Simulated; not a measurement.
# Hf2NbF: what a guessed cell relaxes into, part 2 of 3

The task: take a trial cell of Hf2NbF to zero force and stress.

DFT PBE, scalar-relativistic, plane waves, PAW.

### Step 3. Coarse relaxation

The input, input.yaml:

```yaml
crystal:
  lattice:
    - [2.47764529, 1.43046918, 3.6771956]
    - [-2.47764529, 1.43046918, 3.6771956]
    - [0.0, -2.86093835, 3.6771956]
  atoms:
    - { symbol: Hf, position: [0.85685684, 0.85685684, 0.85685684] }
    - { symbol: Hf, position: [0.14314316, 0.14314316, 0.14314316] }
    - { symbol: Nb, position: [0.5, 0.5, 0.5] }
    - { symbol: F, position: [0.0, 0.0, 0.0] }
basis:
  ecutwfc: 420
kpoints:
  mp_grid: { grid: [6, 6, 6] }
hamiltonian:
  xc: pbe
scf:
  occupations: { method: gaussian, width: 0.1 }
  lower_state_search: "off"
output:
  forces: true
  stress: true
  eigenvalues: true
relax:
  adjacent_minimum: "off"
  f_tol: 0.04
  max_steps: 70
  cell: { stress_tol: 0.4 }
```

On the command line:

```bash
$ dft run input.yaml --threads 1 --pin off --max-ram 2560MiB --backend cpu --events-out ev --progress --plain --runs-dir out
```

Standard output:

```text
Warning: RAYON_NUM_THREADS=1 ignored (pool sized by the plan → 1); use --threads N
Engine: dft, aarch64-unknown-linux-gnu
Pseudopotentials: kind: paw
Pseudopotential: Hf, paw, valence charge 26, recommended cutoff 420 eV (normal), Hf.paw
Pseudopotential: Nb, paw, valence charge 13, recommended cutoff 420 eV (normal), Nb.paw
Pseudopotential: F, paw, valence charge 7, recommended cutoff 420 eV (normal), F.paw
Functional definition: PBE
  parameter kappa = 0.804
  parameter beta = 0.06672455060314922
  exchange = pbe_x(kappa = kappa, mu = beta*pi^2/3)
  correlation = pbe_c(beta = beta)
Crystal: 4 atoms, lattice volume = 78.196 Å³
Basis set: ecut = 420 eV, 1537 PW (Γ), exchange–correlation on 64×64×64 points (8 copies of the dense FFT grid, shifted against one another)
Bands: 44, of which v1, the nominal top of the filled ones, is band 36 counted from 1 (35 counted from 0)
Symmetry: 12 space group operations
Space group: R-3m (ITA 166), of the structure as read, at distance tolerance 4.3e-5 Å
k-points: 32 of 216
Non-local potential: Hf, projectors of the file, l = 0: 3, l = 1: 2, l = 2: 2, l = 3: 3
Non-local potential: Nb, projectors of the file, l = 0: 3, l = 1: 2, l = 2: 2, l = 3: 1
Non-local potential: F, projectors of the file, l = 0: 2, l = 1: 2, l = 2: 1
PAW form: soft (Blöchl's): semilocal exchange-correlation on the pseudo side does not see the compensation charge
PAW one-centre angular grid: Hf, 590 points (default); XC on 64 Gauss nodes
PAW one-centre angular grid: Nb, 590 points (default); XC on 64 Gauss nodes
PAW one-centre angular grid: F, 110 points (default); XC on 64 Gauss nodes
Initial density: superposition of atomic densities (neutral atoms: chi_scale 0, normalization atom), corrected by the library's trained network
Initial wavefunctions: pseudopotential atomic-orbital guess
Functional: x = pbe(κ = 0.804, μ = 0.2195149727645171), c = pbe(β = 0.06672455060314922)
SCF iter   1: F=—  HF=-36792.977521 eV  |F-HF|=—  |Δ(HF+E_count)|=         —  Δρ=2.14e-2  dr2=7.80e-1  ethr=1.77e-3  ⟨swp⟩=5.2  Hψ=5573  notcnv=0
preconditioner: auto → Kerker (q_TF=auto, 2.691 Å⁻¹)  [metal: Δε(μ)=0.051 eV  Ē_g=17.322 eV  σ=0.100 eV  W_gap=0.28  n_scr=20 (ndim 8)  ℏωp=33.6 eV  f_vac=0.000  D(μ)=2.28/eV (n_scr^D=14)]
SCF iter   2: F=—  HF=-36792.902891 eV  |F-HF|=—  |Δ(HF+E_count)|=   7.46e-2  Δρ=1.19e-2  dr2=2.81e-1  ethr=1.08e-3  ⟨swp⟩=2.0  Hψ=1825  notcnv=0  defer=57
SCF iter   3: F=—  HF=-36792.857829 eV  |F-HF|=—  |Δ(HF+E_count)|=   4.51e-2  Δρ=2.74e-3  dr2=1.04e-2  ethr=3.90e-4  ⟨swp⟩=2.0  Hψ=1701  notcnv=0  defer=58
SCF iter   4: F=—  HF=-36792.856055 eV  |F-HF|=—  |Δ(HF+E_count)|=   1.77e-3  Δρ=1.28e-3  dr2=1.35e-3  ethr=1.44e-5  ⟨swp⟩=2.0  Hψ=2270  notcnv=0  defer=58
SCF iter   5: F=—  HF=-36792.855501 eV  |F-HF|=—  |Δ(HF+E_count)|=   5.55e-4  Δρ=4.97e-4  dr2=2.76e-4  ethr=1.88e-6  ⟨swp⟩=2.0  Hψ=2435  notcnv=0  defer=58
SCF iter   6: F=—  HF=-36792.855339 eV  |F-HF|=—  |Δ(HF+E_count)|=   1.62e-4  Δρ=2.58e-4  dr2=5.52e-5  ethr=3.83e-7  ⟨swp⟩=2.0  Hψ=2501  notcnv=0  defer=58
SCF iter   7: F=—  HF=-36792.855472 eV  |F-HF|=—  |Δ(HF+E_count)|=   1.33e-4  Δρ=6.79e-5  dr2=5.11e-6  ethr=7.67e-8  ⟨swp⟩=2.7  Hψ=2476  notcnv=0  defer=59
SCF iter   8: F=—  HF=-36792.855473 eV  |F-HF|=—  |Δ(HF+E_count)|=   6.64e-7  Δρ=1.89e-5  dr2=3.48e-7  ethr=7.10e-9  ⟨swp⟩=2.1  Hψ=2412  notcnv=0  defer=59
SCF iter   9: F=-36792.855473 eV  HF=-36792.855473 eV  |F-HF|=2.14e-9  |Δ(HF+E_count)|=   4.02e-8  Δρ=4.58e-6  dr2=1.63e-8  ethr=1.39e-10  ⟨swp⟩=10.3  Hψ=6348  notcnv=0
SCF 1 converged in 9 iterations: F = -36792.855473 eV  dr2 = 1.63e-8
relax step   1: F+E_penalty+E_count = -36792.85547272 eV  Δ(F+E_penalty+E_count) = +0.000e0 eV  max|allowed force component| = 2.303e1 eV/Å  Δτ_max = 0.0000 Å  P = +57.939 GPa  Ω = 78.196 Å³  (9 SCF iters, dr2 threshold 1.00e-7 eV, accepted)
Crystal: 4 atoms, lattice volume = 86.975 Å³
Basis set: ecut = 420 eV, 1669 PW (Γ), exchange–correlation on 64×64×64 points (8 copies of the dense FFT grid, shifted against one another)
Initial density: handed on by an earlier stage of this run
Initial wavefunctions: those handed on with the density
iter 1 solved again at ethr=1.17e-3 eV; its pass at ethr=3.10e-3 eV (dr2=8.45e-1 eV) is discarded
SCF iter   1: F=—  HF=-36799.403045 eV  |F-HF|=—  |Δ(HF+E_count)|=         —  Δρ=3.47e-2  dr2=8.39e-1  ethr=1.17e-3  ⟨swp⟩=1.0  Hψ=7639  notcnv=0
preconditioner: auto → Kerker (q_TF=auto, 2.644 Å⁻¹)  [metal: Δε(μ)=0.024 eV  Ē_g=16.788 eV  σ=0.100 eV  W_gap=0.13  n_scr=26 (ndim 8)  ℏωp=31.9 eV  f_vac=0.000  D(μ)=2.34/eV (n_scr^D=14)]
SCF iter   2: F=—  HF=-36799.284227 eV  |F-HF|=—  |Δ(HF+E_count)|=   1.19e-1  Δρ=1.95e-2  dr2=3.61e-1  ethr=1.17e-3  ⟨swp⟩=2.0  Hψ=1597  notcnv=0
SCF iter   3: F=—  HF=-36799.219526 eV  |F-HF|=—  |Δ(HF+E_count)|=   6.47e-2  Δρ=5.66e-3  dr2=4.37e-2  ethr=5.01e-4  ⟨swp⟩=2.1  Hψ=2455  notcnv=0  defer=1
SCF iter   4: F=—  HF=-36799.181392 eV  |F-HF|=—  |Δ(HF+E_count)|=   3.81e-2  Δρ=3.07e-3  dr2=1.35e-2  ethr=6.07e-5  ⟨swp⟩=2.0  Hψ=2513  notcnv=0  defer=1
SCF iter   5: F=—  HF=-36799.180923 eV  |F-HF|=—  |Δ(HF+E_count)|=   4.69e-4  Δρ=1.41e-3  dr2=2.43e-3  ethr=1.88e-5  ⟨swp⟩=2.0  Hψ=2560  notcnv=0  defer=1
SCF iter   6: F=—  HF=-36799.180561 eV  |F-HF|=—  |Δ(HF+E_count)|=   3.62e-4  Δρ=3.51e-4  dr2=1.30e-4  ethr=3.37e-6  ⟨swp⟩=2.0  Hψ=2137  notcnv=0  defer=1
SCF iter   7: F=—  HF=-36799.180608 eV  |F-HF|=—  |Δ(HF+E_count)|=   4.69e-5  Δρ=1.65e-4  dr2=3.26e-5  ethr=1.81e-7  ⟨swp⟩=2.3  Hψ=2513  notcnv=0  defer=1
SCF iter   8: F=—  HF=-36799.180601 eV  |F-HF|=—  |Δ(HF+E_count)|=   6.71e-6  Δρ=5.04e-5  dr2=2.77e-6  ethr=4.53e-8  ⟨swp⟩=2.1  Hψ=2448  notcnv=0  defer=1
SCF iter   9: F=—  HF=-36799.180601 eV  |F-HF|=—  |Δ(HF+E_count)|=   4.79e-7  Δρ=1.20e-5  dr2=2.05e-7  ethr=5.56e-10  ⟨swp⟩=5.8  Hψ=7044  notcnv=0
SCF iter  10: F=-36799.180601 eV  HF=-36799.180601 eV  |F-HF|=5.80e-9  |Δ(HF+E_count)|=   1.60e-7  Δρ=4.35e-6  dr2=2.46e-8  ethr=2.84e-10  ⟨swp⟩=5.3  Hψ=5407  notcnv=0
SCF 2 converged in 10 iterations: F = -36799.180601 eV  dr2 = 2.46e-8
relax step   2: F+E_penalty+E_count = -36799.18060065 eV  Δ(F+E_penalty+E_count) = -6.325e0 eV  max|allowed force component| = 5.445e0 eV/Å  Δτ_max = 0.1972 Å  P = +12.169 GPa  Ω = 86.975 Å³  energy of the carried Pulay correction = -4.900e-2 eV  (10 SCF iters, dr2 threshold 4.00e-7 eV, accepted)
Crystal: 4 atoms, lattice volume = 85.108 Å³
Basis set: ecut = 420 eV, 1637 PW (Γ), exchange–correlation on 64×64×64 points (8 copies of the dense FFT grid, shifted against one another)
iter 1 solved again at ethr=6.01e-4 eV; its pass at ethr=3.10e-3 eV (dr2=4.33e-1 eV) is discarded
SCF iter   1: F=—  HF=-36800.113883 eV  |F-HF|=—  |Δ(HF+E_count)|=         —  Δρ=2.39e-2  dr2=4.32e-1  ethr=6.01e-4  ⟨swp⟩=1.1  Hψ=7716  notcnv=0
preconditioner: auto → Kerker (q_TF=auto, 2.653 Å⁻¹)  [metal: Δε(μ)=0.056 eV  Ē_g=17.291 eV  σ=0.100 eV  W_gap=0.31  n_scr=20 (ndim 8)  ℏωp=32.7 eV  f_vac=0.000  D(μ)=2.75/eV (n_scr^D=20)]
SCF iter   2: F=—  HF=-36800.040953 eV  |F-HF|=—  |Δ(HF+E_count)|=   7.29e-2  Δρ=1.27e-2  dr2=1.50e-1  ethr=6.00e-4  ⟨swp⟩=2.9  Hψ=1759  notcnv=0
SCF iter   3: F=—  HF=-36800.005520 eV  |F-HF|=—  |Δ(HF+E_count)|=   3.54e-2  Δρ=2.27e-3  dr2=8.15e-3  ethr=2.09e-4  ⟨swp⟩=3.0  Hψ=2973  notcnv=0
SCF iter   4: F=—  HF=-36800.002641 eV  |F-HF|=—  |Δ(HF+E_count)|=   2.88e-3  Δρ=1.41e-3  dr2=1.99e-3  ethr=1.13e-5  ⟨swp⟩=2.1  Hψ=2844  notcnv=0  defer=1
SCF iter   5: F=—  HF=-36800.001809 eV  |F-HF|=—  |Δ(HF+E_count)|=   8.32e-4  Δρ=6.53e-4  dr2=4.10e-4  ethr=2.77e-6  ⟨swp⟩=2.1  Hψ=2195  notcnv=0  defer=1
SCF iter   6: F=—  HF=-36800.001746 eV  |F-HF|=—  |Δ(HF+E_count)|=   6.30e-5  Δρ=2.08e-4  dr2=4.12e-5  ethr=5.70e-7  ⟨swp⟩=2.0  Hψ=2291  notcnv=0  defer=1
SCF iter   7: F=—  HF=-36800.001634 eV  |F-HF|=—  |Δ(HF+E_count)|=   1.12e-4  Δρ=6.18e-5  dr2=3.59e-6  ethr=5.72e-8  ⟨swp⟩=2.0  Hψ=2454  notcnv=0  defer=1
SCF iter   8: F=-36800.001633 eV  HF=-36800.001633 eV  |F-HF|=2.36e-9  |Δ(HF+E_count)|=   5.11e-7  Δρ=1.37e-5  dr2=1.60e-7  ethr=5.56e-10  ⟨swp⟩=9.5  Hψ=8298  notcnv=0
SCF 3 converged in 8 iterations: F = -36800.001633 eV  dr2 = 1.60e-7
relax step   3: F+E_penalty+E_count = -36800.00163344 eV  Δ(F+E_penalty+E_count) = -8.210e-1 eV  max|allowed force component| = 3.625e0 eV/Å  Δτ_max = 0.1521 Å  P = +6.661 GPa  Ω = 85.108 Å³  energy of the carried Pulay correction = -3.901e-2 eV  (8 SCF iters, dr2 threshold 4.00e-7 eV, accepted)
[... from here on, the SCF cycles and remarks between the steps are left out ...]
relax step   4: F+E_penalty+E_count = -36800.68244362 eV  Δ(F+E_penalty+E_count) = -6.808e-1 eV  max|allowed force component| = 2.025e0 eV/Å  Δτ_max = 0.1755 Å  P = +2.457 GPa  Ω = 82.896 Å³  energy of the carried Pulay correction = -2.689e-2 eV  (9 SCF iters, dr2 threshold 4.00e-7 eV, accepted)
relax step   5: F+E_penalty+E_count = -36800.97386897 eV  Δ(F+E_penalty+E_count) = -2.914e-1 eV  max|allowed force component| = 4.538e-2 eV/Å  Δτ_max = 0.1985 Å  P = -2.235 GPa  Ω = 80.992 Å³  energy of the carried Pulay correction = -1.619e-2 eV  (9 SCF iters, dr2 threshold 4.00e-7 eV, accepted)
relax step   6: F+E_penalty+E_count = -36800.93562246 eV  Δ(F+E_penalty+E_count) = +3.825e-2 eV  max|allowed force component| = 2.434e-1 eV/Å  Δτ_max = 0.0870 Å  P = +5.419 GPa  Ω = 75.243 Å³  energy of the carried Pulay correction = +1.774e-2 eV  (9 SCF iters, dr2 threshold 4.00e-7 eV, rejected (line search))
relax step   7: F+E_penalty+E_count = -36801.01695322 eV  Δ(F+E_penalty+E_count) = -4.308e-2 eV  max|allowed force component| = 2.851e-4 eV/Å  Δτ_max = 0.0255 Å  P = +0.957 GPa  Ω = 78.564 Å³  energy of the carried Pulay correction = -2.162e-3 eV  (11 SCF iters, accepted)
relax step   8: F+E_penalty+E_count = -36801.01309239 eV  Δ(F+E_penalty+E_count) = +3.861e-3 eV  max|allowed force component| = 2.981e-2 eV/Å  Δτ_max = 0.0066 Å  P = -0.263 GPa  Ω = 79.610 Å³  energy of the carried Pulay correction = -8.259e-3 eV  (7 SCF iters, dr2 threshold 4.00e-7 eV, accepted)
relax step   9: F+E_penalty+E_count = -36801.02675796 eV  Δ(F+E_penalty+E_count) = -1.367e-2 eV  max|allowed force component| = 3.061e-2 eV/Å  Δτ_max = 0.0000 Å  P = -0.749 GPa  Ω = 79.610 Å³  stress off target by 8.54e-1 GPa  SCF on the basis re-selected at this cell (its energy is not comparable with the rows above)  (6 SCF iters)
relax step  10: F+E_penalty+E_count = -36801.02893105 eV  Δ(F+E_penalty+E_count) = -2.173e-3 eV  max|allowed force component| = 1.910e-5 eV/Å  Δτ_max = 0.0021 Å  P = -0.029 GPa  Ω = 78.991 Å³  energy of the carried Pulay correction = +7.423e-4 eV  (6 SCF iters, dr2 threshold 4.00e-7 eV, accepted)
iter 1 solved again at ethr=6.86e-8 eV; its pass at ethr=3.10e-3 eV (dr2=4.94e-5 eV) is discarded
SCF iter   1: F=—  HF=-36801.028194 eV  |F-HF|=—  |Δ(HF+E_count)|=         —  Δρ=4.56e-5  dr2=4.23e-7  ethr=6.86e-8  ⟨swp⟩=3.1  Hψ=8135  notcnv=0
preconditioner: auto → Kerker (q_TF=auto, 2.686 Å⁻¹)  [metal: Δε(μ)=0.051 eV  Ē_g=17.280 eV  σ=0.100 eV  W_gap=0.27  n_scr=20 (ndim 8)  ℏωp=33.9 eV  f_vac=0.000  D(μ)=5.15/eV (n_scr^D=56)]
SCF iter   2: F=—  HF=-36801.028216 eV  |F-HF|=—  |Δ(HF+E_count)|=   2.16e-5  Δρ=2.15e-5  dr2=1.10e-7  ethr=5.87e-10  ⟨swp⟩=2.0  Hψ=2531  notcnv=0
SCF iter   3: F=—  HF=-36801.028216 eV  |F-HF|=—  |Δ(HF+E_count)|=   3.91e-8  Δρ=4.93e-6  dr2=9.32e-9  ethr=1.53e-10  ⟨swp⟩=2.9  Hψ=2610  notcnv=0
iter 4 did not close the SCF: its close was put off for the readings that it lacked (scf_convergence_deferred on its scf_iter line)
SCF iter   4: F=-36801.028216 eV  HF=-36801.028216 eV  |F-HF|=3.23e-9  |Δ(HF+E_count)|=   5.78e-9  Δρ=1.81e-6  dr2=2.01e-9  ethr=1.29e-11  ⟨swp⟩=2.0  Hψ=2567  notcnv=0
iter 5 did not close the SCF: its close was put off for the readings that it lacked (scf_convergence_deferred on its scf_iter line)
SCF iter   5: F=-36801.028216 eV  HF=-36801.028216 eV  |F-HF|=2.04e-10  |Δ(HF+E_count)|=  7.71e-10  Δρ=7.06e-7  dr2=3.94e-10  ethr=2.79e-12  ⟨swp⟩=2.0  Hψ=2556  notcnv=0
SCF iter   6: F=-36801.028216 eV  HF=-36801.028216 eV  |F-HF|=1.46e-11  |Δ(HF+E_count)|=    0.00e0  Δρ=2.75e-7  dr2=8.88e-11  ethr=1.00e-12  ⟨swp⟩=2.0  Hψ=4530  notcnv=0
SCF 11 converged in 6 iterations: F = -36801.028216 eV  dr2 = 8.88e-11
relax step  11: F+E_penalty+E_count = -36801.02821558 eV  Δ(F+E_penalty+E_count) = +7.155e-4 eV  max|allowed force component| = 4.737e-4 eV/Å  Δτ_max = 0.0000 Å  P = -0.045 GPa  Ω = 78.991 Å³  stress off target by 5.70e-2 GPa  SCF on the basis re-selected at this cell (its energy is not comparable with the rows above)  (6 SCF iters)
basis re-selected at this cell: Δ(F+E_penalty+E_count) = +7.155e-4 eV, ΔP = -0.016 GPa vs the last step (what re-selecting the basis moved, of the pressure what is left beyond the Pulay correction that the steps carried, after the strain that the cell walked since its last selection, with what the two solves' SCF thresholds leave and, on support functions, any second-order correction that the steps lacked; it is no measure of the basis error at this ecutwfc). This SCF's stress stands 5.70e-2 GPa from its target on what of the cell is left free (relax.cell.stress_tol is 4.00e-1 GPa) and its largest allowed force component is 4.74e-4 eV/Å (relax.f_tol is 4.00e-2 eV/Å): within both
SCF converged after 6 iterations
Free energy (F): -36801.028216 eV
Harris-Foulkes:  -36801.028216 eV  (|F-HF|=1.46e-11)
Internal energy: -36801.002472 eV  (E = F + TS)
E sigma→0 (E₀):  -36801.015344 eV
Entropy (-TS):   -0.025744 eV (-6.436 meV/atom)
Fermi energy:    15.768129 eV
--- Per-component energies (eV) ---
  E_band       = -224.146226
  E_kinetic    = 1446.096392
  E_local      = -12780.283453  (includes V_loc(G=0)·N_el)
  E_nonlocal   = -2292.614358
  E_hartree    = 5787.714934
  E_xc         = -852.518524
  E_vxc        = -843.560905  (∫ρ·V_xc dr)
  E_paw        = -17129.416624  (= ΣΔE_a)
  E_vpaw       = 2670.784481  (= ΣTr[D̂ρ^β])
  E_aug_tail   = 0.002052  (compensation charges beyond the density's cutoff)
  E_ewald      = -10979.982891
  E_smearing   = -0.025744  (= −TS)
  E_closure    = -0.000000  (closes the sum)
  Σ components = -36801.028216   (vs F -36801.028216, Δ=0.00e0)
--- Forces (eV/Å), atoms counted from 1 ---
  atom   1  Hf    -0.00000000     0.00000000     0.00047370
  atom   2  Hf     0.00000000    -0.00000000    -0.00047370
  atom   3  Nb     0.00000000    -0.00000000     0.00000000
  atom   4  F     -0.00000000    -0.00000000     0.00000000
  max |Σ_I F_I| component: 6.94e-18 eV/Å
--- Stress (GPa, compression-positive) ---
       -0.057032      -0.000000       0.000000
       -0.000000      -0.057032       0.000000
        0.000000       0.000000      -0.021295
  P = ⅓ Tr σ = -0.0451 GPa (-0.451 kbar)
--- Band table (eV; the first three rows and the last of 32) ---
  k-point 0: bands = ["-46.4816", "-46.4459", "-38.2902", "-15.3684", "-15.2712", "-15.2350", "-15.2350", "-15.0280", "-15.0280", "-14.3561", "-14.3561", "-14.3097", "-9.1356", "3.5468", "3.5552", "3.5582", "3.5652", "3.5652", "3.5685", "3.5685", "3.5843", "3.5843", "3.5901", "3.5901", "3.5924", "3.5964", "3.5968", "7.9980", "9.0618", "9.0618", "10.3456", "14.3002", "14.3002", "14.7527", "15.6599", "15.6599", "15.9116", "15.9116", "17.5876", "17.5876", "19.0406", "19.4222", "19.4222", "20.4531"]
  k-point 1: bands = ["-46.4794", "-46.4480", "-38.2903", "-15.3926", "-15.2706", "-15.2591", "-15.2332", "-15.0018", "-14.9946", "-14.3771", "-14.3569", "-14.3088", "-9.1279", "3.5452", "3.5564", "3.5593", "3.5653", "3.5661", "3.5688", "3.5695", "3.5826", "3.5834", "3.5887", "3.5905", "3.5925", "3.5947", "3.5973", "7.9758", "8.9918", "9.0363", "10.8570", "14.3972", "14.4920", "14.8218", "15.1049", "15.3274", "15.9116", "16.3377", "17.1741", "17.6848", "18.5692", "19.1739", "19.8015", "20.2272"]
  k-point 2: bands = ["-46.4737", "-46.4535", "-38.2906", "-15.4308", "-15.2966", "-15.2643", "-15.1925", "-15.0011", "-14.9601", "-14.3988", "-14.3586", "-14.3059", "-9.1126", "3.5417", "3.5596", "3.5617", "3.5667", "3.5674", "3.5713", "3.5714", "3.5810", "3.5818", "3.5837", "3.5872", "3.5901", "3.5940", "3.5994", "7.9365", "8.9743", "8.9880", "12.0111", "14.2932", "14.5518", "14.6734", "15.1298", "15.1779", "15.6044", "16.4159", "16.8439", "17.4879", "18.0701", "19.0637", "19.7531", "20.1459"]
  k-point 31: bands = ["-46.4791", "-46.4475", "-38.2906", "-15.5160", "-15.2243", "-15.2243", "-15.2045", "-15.0919", "-15.0919", "-14.3120", "-14.3120", "-14.2796", "-9.0654", "3.5357", "3.5563", "3.5586", "3.5586", "3.5603", "3.5696", "3.5696", "3.5780", "3.5867", "3.5867", "3.5905", "3.5905", "3.5952", "3.6096", "7.9278", "9.1730", "9.1730", "12.3792", "15.1624", "15.5881", "15.5881", "15.6500", "15.6500", "15.8853", "16.6363", "16.6363", "16.7996", "16.7996", "17.9855", "17.9855", "19.0884"]
--- Relaxed structure (9 steps of the walk, 8 accepted, 2 SCFs on fresh bases) ---
  F+E_penalty+E_count = -36801.02821558 eV   max|allowed force component| = 4.737e-4 eV/Å   (the final SCF, on the basis selected at the relaxed cell)
  cell:  # Å, volume = 78.9908 Å³
    - [2.6128692014148043, 1.5085407383079694, 3.340032901936192]
    - [-2.6128692014148043, 1.5085407383079694, 3.340032901936192]
    - [3.62846494582518e-33, -3.01708147207439, 3.3400329039874035]
  atoms:
    - { symbol: Hf, position: [0.7893792468463384, 0.7893792468463384, 0.7893792468463384] }
    - { symbol: Hf, position: [0.2106207531536613, 0.2106207531536613, 0.21062075315366127] }
    - { symbol: Nb, position: [0.5, 0.5, 0.5] }
    - { symbol: F, position: [1.8870070169410935e-18, 1.8870070169410935e-18, 1.887007020238975e-18] }
```

Run time: 96 s. Hardware: 1 thread of Arm Neoverse V1, shared host; peak memory 0.42 GiB.

Step by step:

| step | energy from step 1 (eV/cell) | largest force component (eV/Å) | pressure (GPa) | volume (Å³) |
| --- | --- | --- | --- | --- |
| 1 | 0.0000 | 23.0315 | 57.94 | 78.20 |
| 2 | -6.3251 | 5.4452 | 12.17 | 86.98 |
| 3 | -7.1462 | 3.6254 | 6.66 | 85.11 |
| 4 | -7.8270 | 2.0248 | 2.46 | 82.90 |
| 5 | -8.1184 | 0.0454 | -2.24 | 80.99 |
| 6 | -8.0801 | 0.2434 | 5.42 | 75.24 |
| 7 | -8.1615 | 0.0003 | 0.96 | 78.56 |
| 8 | -8.1576 | 0.0298 | -0.26 | 79.61 |
| 9 | -8.1713 | 0.0306 | -0.75 | 79.61 |
| 10 | -8.1735 | 0.0000 | -0.03 | 78.99 |
| 11 | -8.1727 | 0.0005 | -0.05 | 78.99 |

Step 1 is the start. Steps 9, 11 each repeat the geometry before them on a plane-wave basis chosen anew, so the energy can jump there without any move. Step 6 was tried and not accepted. The walk judges its steps with a correction for the finite basis (Pulay term) that this column leaves out, so accepted steps can climb here and lower ones be refused.

Lengths and angles in the start's conventional setting:

|  | before | after | change |
| --- | --- | --- | --- |
| a (Å) | 4.955 | 5.226 | +5.5 % |
| b (Å) | 4.955 | 5.226 | +5.5 % |
| c (Å) | 11.032 | 10.020 | -9.2 % |
| volume (Å³/atom) | 19.55 | 19.75 | +1.0 % |
| shortest distance (Å) | 1.579 | 2.110 | +33.6 % |
| space group (0.01 Å) | R-3m | R-3m | same |

The run keeps the 12 symmetry operations of the start, so it could not have lowered the symmetry.

(Continued in part 3 of 3.)
